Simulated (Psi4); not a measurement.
**BCl2O (SMILES [O]B(Cl)Cl) at U-r2SCAN/aug-cc-pVDZ**

Aim: the vertical ionisation energy of BCl2O at U-r2SCAN/aug-cc-pVDZ, from 2 runs. 

The results are computed with Psi4 1.11.

**1. The structure to begin with**

BCl2O: 4 atoms, total charge 0, spin state doublet. As SMILES, `[O]B(Cl)Cl`. Geometry: relaxed at PBE0-D4/def2-TZVP.

Bond lengths: O1–B2 1.328 Å, B2–Cl3 1.744 Å, B2–Cl4 1.744 Å. Angles: O1–B2–Cl3 117.7°, O1–B2–Cl4 117.7°, Cl3–B2–Cl4 124.6°.

**2. The energy at U-r2SCAN/aug-cc-pVDZ**

File bcl2o.inp:

```
memory 1.6 GB

molecule molecule1 {
  0 2
  O      0.159300    -1.173100    -0.780100
  B      0.021500    -0.075700    -0.045700
  Cl    -1.514200     0.187800     0.737800
  Cl     1.388900     1.000900     0.067700
  units angstrom
  symmetry c1
  no_reorient
  no_com
}

set globals {
  reference            uks
  puream               true
  e_convergence        1e-09
  d_convergence        1e-08
  scf_type             pk
  dft_radial_points    99
  dft_spherical_points 590
  maxiter              200
}

energy_value, wavefunction = energy("r2scan/aug-cc-pVDZ", return_wfn=True)
oeprop(wavefunction, "LOWDIN_CHARGES", "MAYER_INDICES", "WIBERG_LOWDIN_INDICES", title="R2SCAN")
print_variables()
```

Run with:

```
$ psi4 bcl2o.inp bcl2o.out -n 1
```

bcl2o.out:

```text
[...]
  Running in c1 symmetry.
[...]
  Nuclear repulsion =  171.614520346409535
[...]
  Multiplicity = 2
[...]
  Nalpha       = 24
  Nbeta        = 23
[...]
    Number of basis functions: 100
[...]
   @UKS iter   1: -1019.95811409030773    1.88637e-01   9.34842e-03 ADIIS/DIIS
[...]
   @UKS iter  14: -1020.45139027774053   -1.01181e-11   5.96323e-09 DIIS
[...]
   @S^2 Observed:                7.559722658E-01
[...]
    Orbital Energies [Eh]
    ---------------------
    Alpha Occupied:
       1A   -101.246449     2A   -101.246448     3A    -19.071582
       4A     -9.410125     5A     -9.410119     6A     -7.153520
       7A     -7.153518     8A     -7.146601     9A     -7.146599
      10A     -7.146525    11A     -7.146524    12A     -6.765409
      13A     -1.032535    14A     -0.848578    15A     -0.826517
      16A     -0.504427    17A     -0.475656    18A     -0.441179
      19A     -0.409282    20A     -0.374792    21A     -0.344471
      22A     -0.336173    23A     -0.334529    24A     -0.318648
    Alpha Virtual:
      25A     -0.045423    26A     -0.000414    27A      0.035609
[...]
  @UKS Final Energy: -1020.45139027774053
   => Energetics <=
    Nuclear Repulsion Energy =            171.6145203464095346
    One-Electron Energy =               -1748.2039201913200941
    Two-Electron Energy =                 625.1757386318573708
    DFT Exchange-Correlation Energy =     -69.0377290646873263
    Empirical Dispersion Energy =           0.0000000000000000
    VV10 Nonlocal Energy =                  0.0000000000000000
    Total Energy =                      -1020.4513902777405292
[...]
 Multipole Moments:
 ------------------------------------------------------------------------------------
     Multipole            Electronic (a.u.)      Nuclear  (a.u.)        Total (a.u.)
 ------------------------------------------------------------------------------------
 L = 1.  Multiply by 2.5417464519 to convert [e a0] to [Debye]
 Dipole X            :          1.3803818           -1.4138931           -0.0335113
 Dipole Y            :        -19.4707180           19.7374335            0.2667155
 Dipole Z            :        -13.4732697           13.6517595            0.1784898
 Magnitude           :                                                    0.3226744
[...]
```

Wall time 39 s (1 thread of Intel Xeon 6975P-C (Granite Rapids), shared host); peak memory 0.79 GiB.

**3. The singlet cation: energy and gradient at r2SCAN/aug-cc-pVDZ**

File bcl2o.xyz:

```xyz
4
BCl2O
O      0.159300    -1.173100    -0.780100
B      0.021500    -0.075700    -0.045700
Cl    -1.514200     0.187800     0.737800
Cl     1.388900     1.000900     0.067700
```

File bcl2o_ase.py:

```python
import numpy as np
from ase.calculators.psi4 import Psi4
from ase.io import read

mol = read('bcl2o.xyz')
calc = Psi4(atoms=mol, method='r2scan', basis='aug-cc-pVDZ', memory='1600MB', num_threads=1, charge=1, multiplicity=1, label='calc')
calc.psi4.set_options({'puream': True, 'e_convergence': 1e-09, 'd_convergence': 1e-08, 'scf_type': 'pk', 'dft_radial_points': 99, 'dft_spherical_points': 590})
mol.calc = calc

forces = mol.get_forces()
print(f'energy: {mol.get_potential_energy():.6f} eV')
print('forces / eV A^-1')
print(np.round(forces, 5))
```

Run with:

```
$ python bcl2o_ase.py
```

calc.dat:

```text
[...]
  Running in c1 symmetry.
[...]
  Nuclear repulsion =  171.614520346409535
[...]
  Multiplicity = 1
[...]
  Nalpha       = 23
  Nbeta        = 23
[...]
    Number of basis functions: 100
[...]
   @RKS iter   1: -1019.43497332770585    7.11778e-01   9.57967e-03 DIIS/ADIIS
[...]
   @RKS iter  15: -1019.99479544421092    0.00000e+00   1.40157e-09 DIIS
[...]
    Orbital Energies [Eh]
    ---------------------
    Doubly Occupied:
       1A   -101.537158     2A   -101.537153     3A    -19.338182
       4A     -9.696896     5A     -9.696890     6A     -7.440354
       7A     -7.440349     8A     -7.436058     9A     -7.436054
      10A     -7.430779    11A     -7.430774    12A     -7.020423
      13A     -1.259822    14A     -1.110109    15A     -1.090091
      16A     -0.752985    17A     -0.711751    18A     -0.683719
      19A     -0.650666    20A     -0.601396    21A     -0.596429
      22A     -0.584867    23A     -0.578302
[...]
  @RKS Final Energy: -1019.99479544421092
   => Energetics <=
    Nuclear Repulsion Energy =            171.6145203464095346
    One-Electron Energy =               -1735.4595986396629996
    Two-Electron Energy =                 612.4566400883620645
    DFT Exchange-Correlation Energy =     -68.6063572393195500
    Empirical Dispersion Energy =           0.0000000000000000
    VV10 Nonlocal Energy =                  0.0000000000000000
    Total Energy =                      -1019.9947954442109221
[...]
 Multipole Moments:
 ------------------------------------------------------------------------------------
     Multipole            Electronic (a.u.)      Nuclear  (a.u.)        Total (a.u.)
 ------------------------------------------------------------------------------------
 L = 1.  Multiply by 2.5417464519 to convert [e a0] to [Debye]
 Dipole X            :         -0.1004815            0.0491758           -0.0513057
 Dipole Y            :          0.7999469           -0.3916392            0.4083077
 Dipole Z            :          0.5353379           -0.2620850            0.2732529
 Magnitude           :                                                    0.4939784
[...]
  -Total Gradient:
     Atom            X                  Y                   Z
    ------   -----------------  -----------------  -----------------
       1        0.002412829627    -0.019208848193    -0.012854553726
       2       -0.000974221015     0.007714335470     0.005162401653
       3        0.002166587930     0.006848492709     0.003361163386
       4       -0.003676420598     0.005213689797     0.004710915124
[...]
```

The script printed:

```text
Memory set to   1.490 GiB by Python driver.
  Threads set to 1 by Python driver.

  Memory set to   1.490 GiB by Python driver.
  Threads set to 1 by Python driver.
energy: -27755.472122 eV
forces / eV A^-1
[[-0.12407  0.98776  0.66101]
 [ 0.0501  -0.39669 -0.26546]
 [-0.11141 -0.35216 -0.17284]
 [ 0.18905 -0.2681  -0.24224]]
```

It took 45 s on 1 thread of Intel Xeon 6975P-C (Granite Rapids), shared host; peak memory 0.83 GiB.

**4. Summary of results**

At U-r2SCAN/aug-cc-pVDZ:

| quantity | value |
| --- | --- |
| doublet BCl2O: total energy | -1020.45139 Eh |
| doublet BCl2O: dipole moment | 0.82 D |
| doublet BCl2O: HOMO energy (highest over α and β) | -8.67 eV |
| doublet BCl2O: LUMO energy (lowest over α and β) | -6.51 eV |
| doublet BCl2O: ⟨S²⟩ | 0.756 |
| singlet cation: total energy | -1019.99480 Eh |
| singlet cation: HOMO energy | -15.74 eV |
| singlet cation: LUMO energy | -15.32 eV |
| singlet cation: HOMO–LUMO gap | 0.42 eV |
| singlet cation: largest force on an atom | 1.195 eV/Å |
| vertical ionisation energy (to the singlet cation) | 12.425 eV |

**Reading.** Removing an electron at fixed nuclei costs 12.42 eV (1199 kJ/mol). Only the singlet of the ionised species was computed; a triplet could lie lower.
